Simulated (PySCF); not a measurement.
# RhBr₆ (-3): ligand-field states, part 2 of 2

PySCF 2.14.0. Atoms count from 0.

## 5. Ligand-field states: state-averaged CASSCF (axial bond length × 1.05) in water

What the job is given:

```
{"job": {"kind": "lf", "basis": {"metal": "x2c-TZVPall", "ligand": "x2c-SVPall"}, "nevpt": true, "solvent": "water", "reuse": true}, "charge": -3, "metal": "Rh", "open_shell": "d6"}
Rh     0.000000     0.000000     0.000000
Br     0.000000     0.000000     2.651300
Br     0.000000     0.000000    -2.651300
Br     2.525000     0.000000     0.000000
Br    -2.525000     0.000000     0.000000
Br     0.000000     2.525000     0.000000
Br    -0.000000    -2.525000     0.000000
```

Level: state-averaged CASSCF of the metal d shell, SC-NEVPT2 on the averaged canonical orbitals, state-interaction spin-orbit coupling.

The log of the run:

```text
basis functions 255, electrons 258, active (6e, 5o)
start from the orbitals of the previous structure
stage 1: DIIS on the effective Fock matrix, level shift 0.30
cycle   1  E = -20402.6766993460  dE = -2.040e+04  max|g| = 7.670e+00
cycle   2  E = -20405.5511703051  dE = -2.874e+00  max|g| = 4.011e-01
cycle   3  E = -20405.6531973588  dE = -1.020e-01  max|g| = 1.291e-01
cycle   4  E = -20405.6475983629  dE =  5.599e-03  max|g| = 1.113e-01
cycle   5  E = -20405.6606722365  dE = -1.307e-02  max|g| = 7.668e-02
cycle   6  E = -20405.6761871794  dE = -1.551e-02  max|g| = 2.532e-02
cycle   7  E = -20405.6774275718  dE = -1.240e-03  max|g| = 2.994e-02
cycle   8  E = -20405.6786462464  dE = -1.219e-03  max|g| = 1.998e-02
cycle   9  E = -20405.6792435398  dE = -5.973e-04  max|g| = 1.002e-02
cycle  10  E = -20405.6787756128  dE =  4.679e-04  max|g| = 1.134e-02
cycle  11  E = -20405.6766755856  dE =  2.100e-03  max|g| = 2.383e-02
cycle  12  E = -20405.6563037669  dE =  2.037e-02  max|g| = 7.463e-02
cycle  13  E = -20405.5566872302  dE =  9.962e-02  max|g| = 1.718e-01
cycle  14  E = -20405.3914454881  dE =  1.652e-01  max|g| = 2.794e-01
cycle  15  E = -20405.2805616706  dE =  1.109e-01  max|g| = 3.690e-01
stage 2: quasi-Newton rotations from the point of smallest gradient
cycle  17  E = -20405.6792650713  dE = -2.153e-05  max|g| = 9.942e-03
cycle  18  E = -20405.6794588282  dE = -1.938e-04  max|g| = 1.613e-03
cycle  19  E = -20405.6794639664  dE = -5.138e-06  max|g| = 8.309e-04
cycle  20  E = -20405.6794649169  dE = -9.505e-07  max|g| = 9.684e-05
cycle  21  E = -20405.6794649524  dE = -3.550e-08  max|g| = 3.218e-05
cycle  22  E = -20405.6794649547  dE = -2.306e-09  max|g| = 7.821e-06
converged average energy = -20405.6794649547

 mult deg   label        CASSCF/cm-1   NEVPT2/cm-1
   1   1   1A1g                0.0           0.0
   3   2   3Eg              3596.4       18713.6
   3   1   3B2g             6965.4       21580.5
   3   1   3A2g             6754.9       21948.6
   1   2   1Eg              9196.8       23981.6
   3   2   3Eg             10201.4       26463.1
   1   1   1A2g            11885.0       26678.0
   1   1   1B2g            15611.5       29844.6
   5   2   5Eg              5576.4       32150.3
   5   1   5B2g             5772.5       32762.8
   1   2   1Eg             18481.8       34998.4
   3   1   3A2g            14899.0       39254.4
   3   2   3Eg             17668.2       42021.1
   3   2   3Eg             19606.4       43947.6
   3   1   3B2g            19183.4       44030.1
   3   2   3Eg             22046.7       46148.2
   3   1   3B2g            23130.8       46281.8
   3   2   3Eg             23665.5       46902.4
   1   1   1B1g            23115.5       47274.7
   3   1   3B1g            22711.1       47469.1
   1   1   1B2g            23533.4       47537.0
   3   1   3A2g            22493.7       47865.4
   3   1   3A1g            23268.3       48526.9
   1   2   1Eg             25926.0       48539.1
   1   1   1A1g            25494.4       49834.0
   5   1   5A1g            19329.7       51953.4
   1   1   1B2g            30101.1       52135.1
   1   2   1Eg             29520.8       52331.6
   1   1   1A1g            29055.0       52989.8
   1   1   1B1g            31105.1       54511.1
   1   1   1A2g            30543.0       54677.8
   3   2   3Eg             32343.0       54688.5
   1   2   1Eg             32119.4       54753.8
   5   1   5B1g            23117.8       55756.3
   3   1   3B1g            32352.9       59210.8
   3   1   3A2g            36278.5       60055.0
   1   1   1A1g            37778.4       60512.8
   3   1   3A1g            32598.9       62270.8
   1   1   1B1g            38675.9       63193.2
   1   2   1Eg             39835.8       63561.9
   3   1   3B1g            36473.0       66044.8
   3   2   3Eg             37150.6       66489.8
   1   1   1A1g            41720.6       66748.2
   3   1   3B2g            37775.3       67749.0
   3   1   3A1g            38504.7       68167.8
   3   1   3A2g            40359.1       68489.7
   1   1   1B2g            41390.5       68928.3
   1   1   1B2g            47234.2       69380.9
   1   1   1B1g            44794.4       69582.5
   3   2   3Eg             40372.3       69971.2
   3   1   3B1g            42079.1       70287.5
   3   1   3A1g            42972.0       71938.3
   1   2   1Eg             45461.0       72288.9
   3   1   3B1g            48929.8       73099.2
   1   1   1B1g            46157.1       73644.1
   1   1   1A1g            46879.7       74461.0
   1   2   1Eg             48996.9       75021.1
   1   1   1A1g            57822.0       76101.5
   1   1   1A2g            48888.8       76150.2
   3   2   3Eg             52866.3       78163.8

spin-orbit levels / cm-1
      0.00  x1  1A1g 0.99
  17880.26  x1  3Eg 0.93 3B2g 0.07
  18101.09  x1  3Eg 0.99
  18498.95  x2  3Eg 0.91 3B2g 0.06
  19355.38  x1  3Eg 0.95
  19399.14  x1  3Eg 0.99
  21503.64  x2  3B2g 0.59 3A2g 0.27 1Eg 0.07
  21836.45  x1  3A2g 0.90 3Eg 0.05
  21907.72  x1  3B2g 0.92 3Eg 0.07
  21957.06  x2  3A2g 0.67 3B2g 0.27 3Eg 0.04
  24237.04  x2  1Eg 0.86 3B2g 0.08 3Eg 0.03
  25097.47  x1  3Eg 0.66 1A2g 0.32
  26119.53  x1  3Eg 0.92 3A2g 0.05
  26736.32  x2  3Eg 0.91 1Eg 0.05
  27063.07  x1  3Eg 0.97
  27156.56  x1  3Eg 0.99
  27532.89  x1  1A2g 0.67 3Eg 0.31
  29966.81  x1  1B2g 0.98
  31445.63  x2  5Eg 0.85 5B2g 0.14
  31516.68  x1  5Eg 0.74 5B2g 0.24
  32039.35  x1  5Eg 0.99
  32133.62  x2  5Eg 0.87 5B2g 0.11
  32359.66  x1  5Eg 0.69 5B2g 0.29
  32377.94  x1  5Eg 0.67 5B2g 0.31
  32967.94  x2  5Eg 0.98
  33297.46  x1  5B2g 0.68 5Eg 0.30
  33313.78  x1  5B2g 0.66 5Eg 0.31
  33373.07  x2  5B2g 0.73 5Eg 0.26
  33389.86  x1  5B2g 0.75 5Eg 0.24
  35044.65  x2  1Eg 0.98
```

Run time: 53 s. Hardware: 1 thread of AMD EPYC 9R45, shared host; peak memory 0.92 GiB.

Warnings kept with the result: strongly covalent, metal-shell active space is small for this complex.

Key values:

```
             quantity     value
spin-orbit constant ζ  956 cm⁻¹
```

Powder susceptibility:

```
T (K)  χT (cm³ K/mol)  μ(eff)
    2           0.000    0.03
   20           0.002    0.11
  100           0.007    0.24
  300           0.022    0.42
```

## 6. Ligand-field states: state-averaged CASSCF (axial bond length × 1.1) in water

Settings changed since step 5:

```diff
@@ -2,4 +2,4 @@
 Rh     0.000000     0.000000     0.000000
-Br     0.000000     0.000000     2.651300
-Br     0.000000     0.000000    -2.651300
+Br     0.000000     0.000000     2.777500
+Br     0.000000     0.000000    -2.777500
 Br     2.525000     0.000000     0.000000
```

Method: state-averaged CASSCF of the metal d shell, SC-NEVPT2 on the averaged canonical orbitals, state-interaction spin-orbit coupling.

The log of the run:

```text
basis functions 255, electrons 258, active (6e, 5o)
start from the orbitals of the previous structure
stage 1: DIIS on the effective Fock matrix, level shift 0.30
cycle   1  E = -20405.2050086854  dE = -2.041e+04  max|g| = 2.661e+00
cycle   2  E = -20405.6644049978  dE = -4.594e-01  max|g| = 2.143e-01
cycle   3  E = -20405.6843738731  dE = -1.997e-02  max|g| = 6.688e-02
cycle   4  E = -20405.6870284010  dE = -2.655e-03  max|g| = 3.937e-02
cycle   5  E = -20405.6881112357  dE = -1.083e-03  max|g| = 2.262e-02
cycle   6  E = -20405.6880504214  dE =  6.081e-05  max|g| = 1.265e-02
cycle   7  E = -20405.6863527931  dE =  1.698e-03  max|g| = 1.550e-02
cycle   8  E = -20405.6782371692  dE =  8.116e-03  max|g| = 3.704e-02
cycle   9  E = -20405.6286751086  dE =  4.956e-02  max|g| = 1.247e-01
cycle  10  E = -20405.4833445836  dE =  1.453e-01  max|g| = 2.172e-01
cycle  11  E = -20405.3623502258  dE =  1.210e-01  max|g| = 3.115e-01
cycle  12  E = -20405.2870781805  dE =  7.527e-02  max|g| = 3.859e-01
cycle  13  E = -20405.2533063797  dE =  3.377e-02  max|g| = 3.787e-01
cycle  14  E = -20405.2412294104  dE =  1.208e-02  max|g| = 3.856e-01
cycle  15  E = -20405.2319597027  dE =  9.270e-03  max|g| = 4.081e-01
stage 2: quasi-Newton rotations from the point of smallest gradient
cycle  17  E = -20405.6881916543  dE = -1.412e-04  max|g| = 1.539e-02
cycle  18  E = -20405.6886213184  dE = -4.297e-04  max|g| = 2.999e-03
cycle  19  E = -20405.6886350821  dE = -1.376e-05  max|g| = 1.167e-03
cycle  20  E = -20405.6886371467  dE = -2.065e-06  max|g| = 2.593e-04
cycle  21  E = -20405.6886372523  dE = -1.056e-07  max|g| = 4.132e-05
cycle  22  E = -20405.6886372607  dE = -8.400e-09  max|g| = 1.306e-05
cycle  23  E = -20405.6886372615  dE = -8.222e-10  max|g| = 3.415e-06
converged average energy = -20405.6886372615

 mult deg   label        CASSCF/cm-1   NEVPT2/cm-1
   1   1   1A1g                0.0           0.0
   3   2   3Eg              1104.3       15120.7
   3   1   3B2g             4135.3       17428.1
   1   2   1Eg              7180.8       20906.2
   3   1   3A2g             7271.5       22159.2
   1   1   1B2g            12815.5       25633.9
   1   1   1A2g            12330.5       26804.7
   3   2   3Eg             10463.9       27153.7
   5   2   5Eg              3289.6       28776.9
   5   1   5B2g             3732.2       29757.6
   3   1   3A2g             9902.2       32673.7
   1   2   1Eg             18183.4       35691.9
   3   2   3Eg             14395.8       37215.9
   1   1   1B1g            18466.5       41114.7
   3   1   3B2g            17422.7       41408.6
   3   2   3Eg             18139.4       41412.6
   3   2   3Eg             19374.8       41455.4
   1   1   1B2g            19285.3       41976.4
   3   1   3B2g            20926.7       43132.4
   3   2   3Eg             21471.3       43768.6
   3   1   3B1g            20302.4       43974.3
   1   1   1A1g            22028.5       44890.0
   3   1   3A2g            20391.2       44893.1
   5   1   5A1g            14155.7       45512.8
   3   1   3A1g            21309.3       45716.2
   1   2   1Eg             23976.8       45822.2
   1   2   1Eg             26231.3       45991.3
   1   1   1B2g            27448.9       48727.4
   1   1   1B1g            28614.4       51029.1
   1   2   1Eg             29957.2       51455.8
   1   1   1A2g            28290.5       51637.6
   1   1   1A1g            29114.6       51813.1
   5   1   5B1g            21392.0       52926.8
   3   1   3B1g            28932.3       55485.2
   3   1   3A1g            27424.8       55773.5
   3   2   3Eg             30743.6       55936.4
   1   1   1A1g            34458.8       58031.9
   3   2   3Eg             32739.0       58213.7
   1   1   1A1g            37567.9       59803.5
   1   1   1B1g            35184.0       60189.6
   3   1   3B2g            33050.1       61709.7
   3   1   3A1g            33557.5       61793.4
   3   1   3B1g            34881.3       62927.4
   3   1   3A2g            39103.5       62990.8
   3   1   3A2g            36177.5       63160.3
   1   2   1Eg             38624.2       63236.3
   1   1   1B2g            37753.0       65174.1
   3   1   3B1g            39149.5       65525.4
   1   2   1Eg             40691.2       65806.9
   3   2   3Eg             38304.4       66334.5
   1   1   1B1g            42883.2       66373.8
   1   1   1B2g            47182.7       67478.5
   3   1   3A1g            41211.9       69117.4
   1   1   1A1g            52616.1       69822.8
   3   1   3B1g            46659.8       69868.1
   1   1   1B1g            44834.6       70406.4
   1   2   1Eg             47740.2       71925.0
   1   1   1A1g            45172.2       72053.1
   1   1   1A2g            46280.0       72064.8
   3   2   3Eg             48110.6       72110.4

spin-orbit levels / cm-1
      0.00  x1  1A1g 0.99
  14224.70  x1  3Eg 0.90 3B2g 0.09
  14530.05  x1  3Eg 0.99
  14867.98  x2  3Eg 0.88 3B2g 0.09
  15872.86  x1  3Eg 0.99
  15884.86  x1  3Eg 0.97
  17662.80  x2  3B2g 0.86 3Eg 0.10
  17884.32  x1  3B2g 0.90 3Eg 0.10
  21104.51  x2  1Eg 0.89 3A2g 0.05 3B2g 0.04
  21948.77  x1  3A2g 0.92 3Eg 0.05
  22074.32  x2  3A2g 0.90 1Eg 0.06
  25496.80  x1  3Eg 0.55 1A2g 0.41 5B2g 0.04
  25669.62  x1  1B2g 0.94 3Eg 0.04
  26678.83  x1  3Eg 0.85 5B2g 0.09 3A2g 0.05
  27156.40  x2  3Eg 0.81 5B2g 0.09 5Eg 0.06
  27512.25  x1  3Eg 0.66 5Eg 0.18 5B2g 0.12
  27729.92  x1  3Eg 0.95 5Eg 0.04
  27748.39  x1  1A2g 0.56 3Eg 0.32 5B2g 0.08
  28206.16  x2  5Eg 0.89 3Eg 0.06 5B2g 0.05
  28474.98  x1  5Eg 0.65 3Eg 0.27 5B2g 0.07
  28721.26  x1  5Eg 0.95 3Eg 0.04
  28888.73  x2  5Eg 0.88 5B2g 0.06 3Eg 0.06
  29195.19  x1  5Eg 0.85 5B2g 0.07 3Eg 0.06
  29213.62  x1  5Eg 0.83 5B2g 0.12 3Eg 0.04
  29663.87  x2  5Eg 0.97
  30368.90  x1  5B2g 0.80 5Eg 0.11 3Eg 0.07
  30383.55  x1  5B2g 0.78 5Eg 0.14 3Eg 0.06
  30387.40  x1  5B2g 0.80 5Eg 0.16
  30387.68  x2  5B2g 0.80 5Eg 0.16 3Eg 0.04
  32688.04  x1  3A2g 0.96
```

It took 55 s on 1 thread of AMD EPYC 9R45, shared host; peak memory 0.91 GiB.

Warnings kept with the result: strongly covalent, metal-shell active space is small for this complex.

Key values:

```
             quantity     value
spin-orbit constant ζ  964 cm⁻¹
```

Powder susceptibility:

```
T (K)  χT (cm³ K/mol)  μ(eff)
    2           0.000    0.04
   20           0.002    0.12
  100           0.009    0.26
  300           0.026    0.45
```

## 7. Ligand-field states: state-averaged CASSCF (axial bond length × 1.2) in water

Settings changed since step 6:

```diff
@@ -2,4 +2,4 @@
 Rh     0.000000     0.000000     0.000000
-Br     0.000000     0.000000     2.777500
-Br     0.000000     0.000000    -2.777500
+Br     0.000000     0.000000     3.030000
+Br     0.000000     0.000000    -3.030000
 Br     2.525000     0.000000     0.000000
```

With the program's defaults for keys left out, this is: state-averaged CASSCF of the metal d shell, SC-NEVPT2 on the averaged canonical orbitals, state-interaction spin-orbit coupling.

The log of the run:

```text
basis functions 255, electrons 258, active (6e, 5o)
start from the orbitals of the previous structure
stage 1: DIIS on the effective Fock matrix, level shift 0.30
cycle   1  E = -20404.8084324440  dE = -2.040e+04  max|g| = 3.008e+00
cycle   2  E = -20405.6306496022  dE = -8.222e-01  max|g| = 2.906e-01
cycle   3  E = -20405.6791814492  dE = -4.853e-02  max|g| = 1.170e-01
cycle   4  E = -20405.6851857574  dE = -6.004e-03  max|g| = 7.172e-02
cycle   5  E = -20405.6866568553  dE = -1.471e-03  max|g| = 4.454e-02
cycle   6  E = -20405.6904268593  dE = -3.770e-03  max|g| = 2.320e-02
cycle   7  E = -20405.6855816771  dE =  4.845e-03  max|g| = 3.058e-02
cycle   8  E = -20405.6776193041  dE =  7.962e-03  max|g| = 4.550e-02
cycle   9  E = -20405.6419836448  dE =  3.564e-02  max|g| = 1.072e-01
cycle  10  E = -20405.5482389062  dE =  9.374e-02  max|g| = 2.014e-01
cycle  11  E = -20405.3818475561  dE =  1.664e-01  max|g| = 2.897e-01
cycle  12  E = -20405.2611269319  dE =  1.207e-01  max|g| = 3.705e-01
cycle  13  E = -20405.2160685757  dE =  4.506e-02  max|g| = 4.455e-01
cycle  14  E = -20405.2241603292  dE = -8.092e-03  max|g| = 4.070e-01
cycle  15  E = -20405.2398173234  dE = -1.566e-02  max|g| = 3.884e-01
stage 2: quasi-Newton rotations from the point of smallest gradient
cycle  17  E = -20405.6906783129  dE = -2.515e-04  max|g| = 2.763e-02
cycle  18  E = -20405.6919696883  dE = -1.291e-03  max|g| = 4.741e-03
cycle  19  E = -20405.6920001708  dE = -3.048e-05  max|g| = 1.208e-03
cycle  20  E = -20405.6920037614  dE = -3.591e-06  max|g| = 4.328e-04
cycle  21  E = -20405.6920040579  dE = -2.965e-07  max|g| = 7.319e-05
cycle  22  E = -20405.6920040818  dE = -2.390e-08  max|g| = 2.205e-05
cycle  23  E = -20405.6920040845  dE = -2.674e-09  max|g| = 7.374e-06
converged average energy = -20405.6920040845

 mult deg   label        CASSCF/cm-1   NEVPT2/cm-1
   1   1   1A1g                0.0           0.0
   3   2   3Eg             -2347.4        7694.9
   3   1   3B2g               83.3        9501.1
   1   2   1Eg              4556.3       14344.9
   1   1   1B2g             8653.2       17881.7
   3   1   3A2g             2781.0       19577.8
   5   2   5Eg               597.4       22037.1
   3   1   3A2g             8675.7       22265.8
   5   1   5B2g             1669.6       23429.0
   3   2   3Eg              8822.9       25468.2
   1   1   1A2g            13575.5       26754.0
   3   2   3Eg             11398.3       27742.2
   1   1   1B1g            11677.1       28390.2
   1   1   1B2g            12938.8       29215.0
   5   1   5A1g             6945.5       33065.2
   1   1   1A1g            16477.3       33267.5
   1   2   1Eg             17305.8       33603.5
   3   2   3Eg             15166.9       33929.1
   3   2   3Eg             17779.9       35100.1
   3   1   3B2g            15762.6       35831.6
   1   2   1Eg             18748.0       36022.9
   3   1   3B2g            18460.3       36560.7
   3   2   3Eg             18317.9       36913.3
   3   1   3B1g            17221.5       36987.8
   3   1   3A2g            17921.4       38321.3
   1   2   1Eg             24883.7       39162.8
   3   1   3A1g            18665.5       40173.4
   3   1   3A1g            20351.4       42526.4
   1   1   1B2g            24502.9       42838.7
   1   2   1Eg             26749.2       44081.4
   1   1   1B1g            25233.3       44273.3
   1   1   1A2g            25505.0       44936.6
   1   1   1A1g            27426.5       45895.7
   3   1   3B1g            23220.0       45931.7
   5   1   5B1g            19931.8       47033.1
   1   1   1A1g            28636.6       47410.0
   3   2   3Eg             24850.2       48440.1
   3   1   3A1g            26524.1       49271.5
   3   1   3B2g            26251.4       49507.0
   1   1   1B1g            29091.4       49731.9
   1   1   1B2g            31511.0       53050.2
   3   2   3Eg             32380.5       53563.9
   1   2   1Eg             33011.6       54452.7
   3   1   3B1g            33204.7       55288.4
   1   1   1A1g            36249.3       55468.6
   3   1   3A2g            33702.7       57267.0
   3   2   3Eg             36348.4       57734.1
   3   1   3B1g            36639.0       58405.7
   1   1   1B1g            40829.9       59249.9
   3   1   3A2g            39036.5       61058.2
   1   2   1Eg             39580.7       61192.2
   3   2   3Eg             42073.5       61531.8
   1   1   1A1g            46072.6       61901.6
   1   1   1A2g            42026.6       61938.4
   1   1   1A1g            42727.6       62367.1
   3   1   3A1g            39620.4       62953.2
   3   1   3B1g            44240.9       63536.3
   1   2   1Eg             45151.5       64642.5
   3   1   3A2g            47511.2       65118.4
   1   1   1B1g            44208.5       66003.5

spin-orbit levels / cm-1
      0.00  x1  1A1g 0.96 3Eg 0.03
   6836.40  x1  3Eg 0.85 3B2g 0.14
   7290.21  x1  3Eg 0.99
   7460.80  x2  3Eg 0.83 3B2g 0.14
   8549.71  x1  3Eg 0.99
   8638.58  x1  3Eg 0.95 1A1g 0.03
  10025.03  x2  3B2g 0.83 3Eg 0.15
  10227.96  x1  3B2g 0.85 3Eg 0.14
  14650.70  x2  1Eg 0.94
  17982.63  x1  1B2g 0.96
  19812.55  x1  3A2g 0.96
  20015.51  x2  3A2g 0.96
  21221.23  x1  3A2g 0.47 5Eg 0.45 5B2g 0.04
  21280.38  x2  5Eg 0.50 3A2g 0.44 5B2g 0.04
  21588.21  x2  5Eg 0.87 3A2g 0.07 5B2g 0.05
  21610.11  x1  5Eg 0.83 5B2g 0.15
  22047.63  x1  5Eg 0.99
  22278.15  x2  5Eg 0.87 5B2g 0.06 3A2g 0.06
  22405.00  x1  5Eg 0.79 5B2g 0.19
  23342.87  x1  5B2g 0.46 3A2g 0.36 5Eg 0.16
  23578.86  x1  5B2g 0.71 5Eg 0.20 3Eg 0.05
  23673.21  x1  5B2g 0.42 5Eg 0.36 3A2g 0.10
  23816.13  x2  5Eg 0.57 3A2g 0.40
  23896.18  x2  5B2g 0.79 5Eg 0.16
  23991.86  x1  5B2g 0.82 5Eg 0.15
  25365.25  x1  3Eg 0.71 1A2g 0.23 3Eg 0.05
  25697.25  x1  3Eg 0.91
  25718.28  x1  3Eg 0.93 1B1g 0.04
  25845.68  x2  3Eg 0.95
  25961.31  x1  3Eg 0.92
```

Wall time 54 s (1 thread of AMD EPYC 9R45, shared host); peak memory 0.92 GiB.

Warnings kept with the result: strongly covalent, metal-shell active space is small for this complex.

In short:

```
             quantity     value
spin-orbit constant ζ  971 cm⁻¹
```

Powder susceptibility:

```
T (K)  χT (cm³ K/mol)  μ(eff)
    2           0.000    0.05
   20           0.003    0.15
  100           0.013    0.33
  300           0.040    0.57
```

## 8. The runs side by side

From the NEVPT2 states (cm⁻¹; the spread is that of the fitted one-electron ligand-field levels):

```
step                   setting  ground state     next state  orbital spread  Racah B    ζ  μ(eff), 300 K
   2                  as given          1A1g  3T1g at 21630           23030      626  944           0.40
   4  axial bond length × 0.95          1A1g  3A2g at 21148           27057      617  926           0.38
   5  axial bond length × 1.05          1A1g   3Eg at 18714           23736      625  956           0.42
   6   axial bond length × 1.1          1A1g   3Eg at 15121           24160      614  964           0.45
   7   axial bond length × 1.2          1A1g    3Eg at 7695           24358      616  971           0.57
```

## 9. Summary of results

This closing draws on all 2 parts.

| quantity | value |
| --- | --- |
| spin-orbit constant ζ (step 2, state-averaged CASSCF in water) | 944 cm⁻¹ |
| ground multiplicity, μ(eff) at 300 K (step 2, 6 donors at 2.52 Å) | 1, 0.40 μB |
| ground multiplicity, μ(eff) at 300 K (step 4, 6 donors at 2.40 to 2.52 Å) | 1, 0.38 μB |
| ground multiplicity, μ(eff) at 300 K (step 5, 6 donors at 2.52 to 2.65 Å) | 1, 0.42 μB |
| ground multiplicity, μ(eff) at 300 K (step 6, 6 donors at 2.52 to 2.78 Å) | 1, 0.45 μB |
| ground multiplicity, μ(eff) at 300 K (step 7, 6 donors at 2.52 to 3.03 Å) | 1, 0.57 μB |

In words: In step 2, χT goes from 0.00 at 2 K to 0.02 cm³ K/mol at 300 K: the ground level is non-magnetic, and only a small temperature-independent term remains. Step 3 is set aside: its active space failed the test for the metal's shell. In step 7 the ground spin is not settled: NEVPT2 puts multiplicity 1 lowest, 7695 cm⁻¹ below multiplicity 3, and CASSCF favours 3. The spread of the ligand-field levels runs from 23030 cm⁻¹ (as given) to 27057 cm⁻¹ (axial bond length × 0.95); μ(eff) at 300 K: 0.38 to 0.57 μB. The bonding is strongly covalent, and an active space of the metal's shell alone is small for it, so these values are rough.
